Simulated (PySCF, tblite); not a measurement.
# CH₄GeO: diradical character

Aim: compute the diradical character of CH₄GeO (`O[C][GeH3]`).

Computed with tblite 0.8.0 and PySCF 2.14.0 and routines of our own; the level stands in each step. Atoms count from 0.

## 1. The system as given

7 atoms, charge 0, high-spin multiplicity 3; geometry from: distance geometry.

## 2. Geometry optimisation with GFN2-xTB, multiplicity 3

What the job is given:

```
{"job": {"kind": "relax", "method": "GFN2-xTB"}, "charge": 0, "multiplicity": 3}
C      0.745900    -0.774500    -0.622600
O      1.754100     0.160700    -0.369000
Ge    -0.916400     0.015400     0.030000
H      2.345600    -0.093800     0.366800
H     -1.288200     1.130300    -0.987900
H     -2.001400    -1.073800     0.149000
H     -0.639600     0.635700     1.433800
```

Started as:

```
OMP_NUM_THREADS=1 python exch_run.py task.json out
```

This one command runs all jobs of the session in turn.

Output:

```text
step      E/eV     max force
  0    -271.53100    1.803
  1    -271.60090    0.803
  2    -271.64189    0.836
  3    -271.67542    0.796
  4    -271.69850    0.401
  5    -271.70589    0.272
  6    -271.71482    0.321
  7    -271.72300    0.358
  8    -271.73754    0.437
  9    -271.75005    0.406
 10    -271.75967    0.335
 11    -271.76666    0.266
 12    -271.77305    0.407
 13    -271.77964    0.406
 14    -271.78473    0.251
 15    -271.78775    0.180
 16    -271.78975    0.149
 17    -271.79213    0.190
 18    -271.79474    0.185
 19    -271.79638    0.153
 20    -271.79702    0.070
 21    -271.79748    0.070
 22    -271.79789    0.081
 23    -271.79858    0.073
 24    -271.79899    0.069
 25    -271.79935    0.051
 26    -271.79958    0.049
 27    -271.79983    0.059
 28    -271.80014    0.061
 29    -271.80058    0.091
 30    -271.80119    0.103
 31    -271.80195    0.102
 32    -271.80256    0.103
 33    -271.80290    0.065
 34    -271.80309    0.040
 35    -271.80320    0.046
 36    -271.80337    0.053
 37    -271.80360    0.069
 38    -271.80380    0.051
 39    -271.80388    0.017
```

Step by step: (not every step is listed)

```
step  energy from step 0 (eV)  largest force (eV/Å)
   0                   0.0000                1.8030
   1                  -0.0699                0.8028
   2                  -0.1109                0.8360
   3                  -0.1444                0.7963
   4                  -0.1675                0.4014
   5                  -0.1749                0.2722
   6                  -0.1838                0.3213
   7                  -0.1920                0.3577
   8                  -0.2065                0.4370
  10                  -0.2287                0.3349
  12                  -0.2421                0.4069
  14                  -0.2537                0.2513
  16                  -0.2588                0.1488
  18                  -0.2637                0.1849
  20                  -0.2660                0.0704
  22                  -0.2669                0.0814
  24                  -0.2680                0.0690
  26                  -0.2686                0.0494
  28                  -0.2691                0.0607
  30                  -0.2702                0.1027
  32                  -0.2716                0.1033
  34                  -0.2721                0.0402
  35                  -0.2722                0.0458
  36                  -0.2724                0.0529
  37                  -0.2726                0.0686
  38                  -0.2728                0.0511
  39                  -0.2729                0.0170
```

Distances of close pairs at the start and the end, largest changes first:

```
  bond  before (Å)  after (Å)  change (Å)
 C0–O1       1.398      1.328      -0.070
Ge2–H5       1.542      1.487      -0.055
Ge2–H4       1.555      1.503      -0.052
Ge2–H6       1.560      1.511      -0.048
C0–Ge2       1.953      1.908      -0.044
 O1–H3       0.978      0.970      -0.008
```

The final coordinates are the input of the step that follows.

## 3. Geometry optimisation at PBE0-D3(BJ)/def2-SVP, multiplicity 3

What the job is given:

```
{"job": {"kind": "geom", "xc": "PBE0", "basis": "def2-SVP", "d3": "d3bj", "grid": 1, "mult": 3}, "charge": 0, "multiplicity": 3}
C      0.768422    -0.639793    -0.392573
O      1.943413    -0.039724    -0.542876
Ge    -0.940698     0.076680     0.062255
H      2.530516    -0.128992     0.223582
H     -1.437713     1.133003    -0.884645
H     -1.879404    -1.076376     0.035036
H     -0.977869     0.685012     1.445166
```

Output:

```text
step   0  E = -2191.85632016  max force = 0.014616
step   1  E = -2191.85873161  max force = 0.003356
step   2  E = -2191.85880396  max force = 0.000991
step   3  E = -2191.85881921  max force = 0.000494
step   4  E = -2191.85882284  max force = 0.000329
optimisation converged
```

It took 14 s on 1 thread of Arm Neoverse V1, shared host; peak memory 0.32 GiB.

Step by step:

```
step  energy from step 0 (eV)  largest force component (eV/Å)
   0                   0.0000                          0.7516
   1                  -0.0656                          0.1726
   2                  -0.0676                          0.0510
   3                  -0.0680                          0.0254
   4                  -0.0681                          0.0169
```

Distances of close pairs at the start and the end, largest changes first:

```
  bond  before (Å)  after (Å)  change (Å)
Ge2–H5       1.487      1.534      +0.047
Ge2–H4       1.503      1.544      +0.040
Ge2–H6       1.511      1.547      +0.036
C0–Ge2       1.908      1.929      +0.020
 C0–O1       1.328      1.325      -0.003
 O1–H3       0.970      0.970      +0.000
```

The end geometry stands in the next job.

```
                       at the end point  value
point group (found at 0.08 Å tolerance)     C1
                      dipole moment (D)    n/a
                                   ⟨S²⟩  2.007
```

## 4. Geometry optimisation at PBE0-D3(BJ)/def2-SVP, multiplicity 1 (broken symmetry allowed)

What the job is given:

```
{"job": {"kind": "geom", "xc": "PBE0", "basis": "def2-SVP", "d3": "d3bj", "grid": 1, "mult": 1, "from_first": true, "bs": true}, "charge": 0, "multiplicity": 1}
C      0.782560    -0.626255    -0.405751
O      1.937863     0.007227    -0.543798
Ge    -0.954082     0.062743     0.072288
H      2.512786    -0.139142     0.223421
H     -1.408829     1.142550    -0.932729
H     -1.926076    -1.123599     0.044059
H     -0.937555     0.686286     1.488455
```

Output:

```text
step   0  E = -2191.84361817  max force = 0.009149
step   1  E = -2191.84922853  max force = 0.014218
step   2  E = -2191.86230062  max force = 0.020378
step   3  E = -2191.86174391  max force = 0.013046
step   4  E = -2191.86885943  max force = 0.009513
step   5  E = -2191.86971836  max force = 0.003092
step   6  E = -2191.86995453  max force = 0.001377
step   7  E = -2191.87000453  max force = 0.000490
step   8  E = -2191.87001108  max force = 0.000404
optimisation converged
```

Wall time 32 s (1 thread of Arm Neoverse V1, shared host); peak memory 0.32 GiB.

Step by step: (the energy doesn't fall at every step)

```
step  energy from step 0 (eV)  largest force component (eV/Å)
   0                   0.0000                          0.4705
   1                  -0.1527                          0.7311
   2                  -0.5084                          1.0479
   3                  -0.4932                          0.6709
   4                  -0.6868                          0.4892
   5                  -0.7102                          0.1590
   6                  -0.7166                          0.0708
   7                  -0.7180                          0.0252
   8                  -0.7182                          0.0208
```

Distances of close pairs at the start and the end, largest changes first:

```
  bond  before (Å)  after (Å)  change (Å)
C0–Ge2       1.929      2.003      +0.074
 C0–O1       1.325      1.306      -0.019
Ge2–H6       1.547      1.544      -0.003
 O1–H3       0.970      0.972      +0.003
Ge2–H5       1.534      1.536      +0.002
Ge2–H4       1.544      1.545      +0.001
```

Final coordinates:

```xyz
7
charge 0, multiplicity 1
C     0.8618   -0.7752   -0.1584
O     1.7388    0.1913   -0.2088
Ge   -0.9489    0.0416    0.0982
H     2.6248   -0.1930   -0.3227
H    -1.2401    1.1290   -0.9598
H    -2.0062   -1.0685   -0.0027
H    -1.0235    0.6847    1.5002
```

```
                       at the end point  value
point group (found at 0.08 Å tolerance)     C1
                      dipole moment (D)    n/a
                                   ⟨S²⟩  0.213
```

## 5. Diradical character: CASSCF and SC-NEVPT2/def2-SVP (2,2), geometry of multiplicity 3

What the job is given:

```
{"job": {"kind": "cas", "basis": "def2-SVP", "active": "magnetic"}, "charge": 0, "high_spin_multiplicity": 3}
C      0.782560    -0.626255    -0.405751
O      1.937863     0.007227    -0.543798
Ge    -0.954082     0.062743     0.072288
H      2.512786    -0.139142     0.223421
H     -1.408829     1.142550    -0.932729
H     -1.926076    -1.123599     0.044059
H     -0.937555     0.686286     1.488455
```

With the program's defaults for keys left out, this is: CASSCF and SC-NEVPT2/def2-SVP spin states, gas phase.

Output:

```text
start orbitals: natural orbitals of the high-spin HF determinant (converged)
active space: 2 electrons in 2 orbitals, 24 closed; orbitals optimised for multiplicities 3 1
macro   0  E = -2189.9299449576  dE =  0.000e+00  |g| = 1.349e-01
macro   1  E = -2189.9324127091  dE = -2.468e-03  |g| = 3.830e-02
macro   2  E = -2189.9327397126  dE = -3.270e-04  |g| = 1.530e-02
macro   3  E = -2189.9327718969  dE = -3.218e-05  |g| = 8.085e-03
macro   4  E = -2189.9327829143  dE = -1.102e-05  |g| = 2.809e-03
macro   5  E = -2189.9327853909  dE = -2.477e-06  |g| = 1.709e-03
macro   6  E = -2189.9327862916  dE = -9.007e-07  |g| = 6.668e-04
macro   7  E = -2189.9327863942  dE = -1.026e-07  |g| = 2.380e-04
macro   8  E = -2189.9327864096  dE = -1.541e-08  |g| = 8.751e-05
CASSCF converged, mean energy = -2189.9327864096
2S+1 = 3  root 0  E(CAS) = -2189.95538345  E(NEVPT2) = -2190.46942175  occupations 1.000 1.000
2S+1 = 1  root 0  E(CAS) = -2189.91018937  E(NEVPT2) = -2190.42698547  occupations 1.639 0.361
2S+1 = 1  root 1  E(CAS) = -2189.88257348  E(NEVPT2) = -2190.41864164  occupations 1.141 0.859
2S+1 = 1  root 2  E(CAS) = -2189.81470626  E(NEVPT2) = -2190.36347602  occupations 1.650 0.350
D(spin-spin) = 0.6356 cm-1, E/D = 0.096
D(spin-orbit) = 0.0572 cm-1, D(total) = 0.6648 cm-1, E/D = 0.106
```

Run time: 2.2 s. Hardware: 1 thread of Arm Neoverse V1, shared host; peak memory 0.32 GiB.

From this job:

```
                   quantity          value
                 J (CASSCF)      4959 cm⁻¹
                 J (NEVPT2)      4657 cm⁻¹
low less high spin (NEVPT2)  26.6 kcal/mol
         diradical index y0           0.36
               zero-field D     0.665 cm⁻¹
```

Mulliken spin populations of the high-spin state:

```
atom  value (e)
  C0       1.74
  O1       0.11
 Ge2       0.11
  H3       0.02
  H4       0.01
  H5       0.00
  H6       0.02
```

## 6. Diradical character: CASSCF and SC-NEVPT2/def2-SVP (2,2), geometry of multiplicity 3

The job, as its differences from that of step 5:

```diff
@@ -1,2 +1,2 @@
-{"job": {"kind": "cas", "basis": "def2-SVP", "active": "magnetic"}, "charge": 0, "high_spin_multiplicity": 3}
+{"job": {"kind": "cas", "basis": "def2-SVP", "active": "natural", "max": 8, "thr": 0.006, "orbitals": "high"}, "charge": 0, "high_spin_multiplicity": 3}
 C      0.782560    -0.626255    -0.405751
```

Method: CASSCF and SC-NEVPT2/def2-SVP spin states, gas phase.

Output:

```text
start orbitals: natural orbitals of the high-spin HF determinant (converged)
active space: 2 electrons in 2 orbitals, 24 closed; orbitals optimised for multiplicities 3
macro   0  E = -2189.9575588200  dE =  0.000e+00  |g| = 2.447e-02
macro   1  E = -2189.9577460212  dE = -1.872e-04  |g| = 1.162e-02
macro   2  E = -2189.9577928793  dE = -4.686e-05  |g| = 4.869e-03
macro   3  E = -2189.9577977553  dE = -4.876e-06  |g| = 2.649e-03
macro   4  E = -2189.9577995499  dE = -1.795e-06  |g| = 1.028e-03
macro   5  E = -2189.9577997704  dE = -2.206e-07  |g| = 4.749e-04
macro   6  E = -2189.9577998053  dE = -3.488e-08  |g| = 1.215e-04
CASSCF converged, mean energy = -2189.9577998053
2S+1 = 3  root 0  E(CAS) = -2189.95779981  E(NEVPT2) = -2190.46799713  occupations 1.000 1.000
2S+1 = 1  root 0  E(CAS) = -2189.90166324  E(NEVPT2) = -2190.42267858  occupations 1.565 0.435
2S+1 = 1  root 1  E(CAS) = -2189.88575969  E(NEVPT2) = -2190.41569608  occupations 1.151 0.849
2S+1 = 1  root 2  E(CAS) = -2189.81333696  E(NEVPT2) = -2190.36179131  occupations 1.581 0.419
D(spin-spin) = 0.6728 cm-1, E/D = 0.089
D(spin-orbit) = 0.0519 cm-1, D(total) = 0.6931 cm-1, E/D = 0.100
```

It took 1.2 s on 1 thread of Arm Neoverse V1, shared host; peak memory 0.32 GiB.

J and the spin gap of this run are not to be taken as properties: the orbitals were optimised for multiplicity 3 alone, so the other state lies too high.

## 7. Diradical character: HF/def2-SVP, geometry of multiplicity 3

What the job is given:

```
{"job": {"kind": "bs", "xc": "HF", "basis": "def2-SVP", "rks": true, "grid": 1}, "charge": 0, "high_spin_multiplicity": 3}
C      0.782560    -0.626255    -0.405751
O      1.937863     0.007227    -0.543798
Ge    -0.954082     0.062743     0.072288
H      2.512786    -0.139142     0.223421
H     -1.408829     1.142550    -0.932729
H     -1.926076    -1.123599     0.044059
H     -0.937555     0.686286     1.488455
```

Level: HF/def2-SVP high-spin, broken-symmetry and restricted single points, gas phase.

Output:

```text
high-spin state, multiplicity 3
final grid: 56944 points
cycle   1  E = -2189.8757604272  dE = -5.500e-01  |g| = 3.331e-01  |ddm| = 1.939e+00
cycle   2  E = -2189.9430268376  dE = -6.727e-02  |g| = 1.621e-01  |ddm| = 5.061e-01
cycle   3  E = -2189.9575982383  dE = -1.457e-02  |g| = 6.173e-02  |ddm| = 1.701e-01
cycle   4  E = -2189.9623454761  dE = -4.747e-03  |g| = 2.329e-02  |ddm| = 1.286e-01
cycle   5  E = -2189.9634990231  dE = -1.154e-03  |g| = 1.205e-02  |ddm| = 6.471e-02
cycle   6  E = -2189.9638357263  dE = -3.367e-04  |g| = 5.185e-03  |ddm| = 3.630e-02
cycle   7  E = -2189.9638966160  dE = -6.089e-05  |g| = 2.068e-03  |ddm| = 1.619e-02
cycle   8  E = -2189.9639047642  dE = -8.148e-06  |g| = 7.392e-04  |ddm| = 6.280e-03
cycle   9  E = -2189.9639054036  dE = -6.394e-07  |g| = 2.535e-04  |ddm| = 1.510e-03
cycle  10  E = -2189.9639054987  dE = -9.510e-08  |g| = 1.128e-04  |ddm| = 5.965e-04
cycle  11  E = -2189.9639055239  dE = -2.517e-08  |g| = 4.196e-05  |ddm| = 3.519e-04
cycle  12  E = -2189.9639055276  dE = -3.755e-09  |g| = 1.370e-05  |ddm| = 1.404e-04
converged SCF energy = -2189.9639055276

broken-symmetry state, M_S = 0, start: spins of the second site flipped
final grid: 27664 points
cycle   1  E = -2189.9351161500  dE = -8.868e-03  |g| = 3.321e-02  |ddm| = 1.183e-01
cycle   2  E = -2189.9364464967  dE = -1.330e-03  |g| = 1.469e-02  |ddm| = 4.840e-02
cycle   3  E = -2189.9369847043  dE = -5.382e-04  |g| = 7.157e-03  |ddm| = 4.005e-02
cycle   4  E = -2189.9371416335  dE = -1.569e-04  |g| = 4.454e-03  |ddm| = 2.044e-02
cycle   5  E = -2189.9372332303  dE = -9.160e-05  |g| = 2.046e-03  |ddm| = 2.152e-02
cycle   6  E = -2189.9372518933  dE = -1.866e-05  |g| = 1.374e-03  |ddm| = 8.040e-03
cycle   7  E = -2189.9372629684  dE = -1.108e-05  |g| = 9.346e-04  |ddm| = 7.437e-03
cycle   8  E = -2189.9372686672  dE = -5.699e-06  |g| = 8.615e-04  |ddm| = 4.359e-03
cycle   9  E = -2189.9372737713  dE = -5.104e-06  |g| = 8.331e-04  |ddm| = 4.017e-03
cycle  10  E = -2189.9372788142  dE = -5.043e-06  |g| = 8.111e-04  |ddm| = 4.054e-03
cycle  11  E = -2189.9372966032  dE = -1.779e-05  |g| = 7.421e-04  |ddm| = 1.522e-02
cycle  12  E = -2189.9373441226  dE = -4.752e-05  |g| = 5.489e-04  |ddm| = 5.341e-02
cycle  13  E = -2189.9373543785  dE = -1.026e-05  |g| = 4.431e-04  |ddm| = 1.714e-02
cycle  14  E = -2189.9373668966  dE = -1.252e-05  |g| = 3.818e-04  |ddm| = 3.268e-02
cycle  15  E = -2189.9373699521  dE = -3.056e-06  |g| = 9.333e-05  |ddm| = 1.737e-02
cycle  16  E = -2189.9373704546  dE = -5.024e-07  |g| = 1.330e-04  |ddm| = 9.933e-03
cycle  17  E = -2189.9373704760  dE = -2.138e-08  |g| = 4.479e-05  |ddm| = 4.864e-04
cycle  18  E = -2189.9373704799  dE = -3.899e-09  |g| = 2.194e-05  |ddm| = 7.503e-04
converged SCF energy = -2189.9373704799

<S^2> high spin = 2.0175, broken symmetry = 0.9801
E(HS) - E(BS) = -5823.77 cm-1
J_noodleman = 5823.77 cm-1
J_unprojected = 2911.88 cm-1
J_yamaguchi = 5613.94 cm-1

restricted closed-shell singlet
final grid: 27664 points
cycle   1  E = -2189.8952595053  dE = -1.124e-02  |g| = 4.687e-02  |ddm| = 2.561e-01
cycle   2  E = -2189.8962756000  dE = -1.016e-03  |g| = 1.852e-02  |ddm| = 8.256e-02
cycle   3  E = -2189.8964840506  dE = -2.085e-04  |g| = 1.108e-02  |ddm| = 3.493e-02
cycle   4  E = -2189.8965581291  dE = -7.408e-05  |g| = 2.962e-03  |ddm| = 2.483e-02
cycle   5  E = -2189.8965730646  dE = -1.494e-05  |g| = 1.847e-03  |ddm| = 1.004e-02
cycle   6  E = -2189.8965831993  dE = -1.013e-05  |g| = 1.550e-03  |ddm| = 7.997e-03
cycle   7  E = -2189.8965934899  dE = -1.029e-05  |g| = 1.394e-03  |ddm| = 9.006e-03
cycle   8  E = -2189.8966121550  dE = -1.867e-05  |g| = 1.064e-03  |ddm| = 1.990e-02
cycle   9  E = -2189.8966339792  dE = -2.182e-05  |g| = 3.217e-04  |ddm| = 4.523e-02
cycle  10  E = -2189.8966349384  dE = -9.593e-07  |g| = 9.934e-05  |ddm| = 9.225e-03
cycle  11  E = -2189.8966349869  dE = -4.852e-08  |g| = 2.655e-05  |ddm| = 2.450e-03
cycle  12  E = -2189.8966349876  dE = -6.421e-10  |g| = 7.417e-06  |ddm| = 9.032e-05
converged SCF energy = -2189.8966349876
```

Run time: 1.4 s. Hardware: 1 thread of Arm Neoverse V1, shared host; peak memory 0.32 GiB.

From this job:

```
                                                                           quantity          value
                                                                      J (Yamaguchi)      5614 cm⁻¹
                                                      low less high spin, projected  32.4 kcal/mol
closed shell less high spin (no spin gap: the broken-symmetry state lies far lower)  42.2 kcal/mol
```

[end of part 1 of 4]
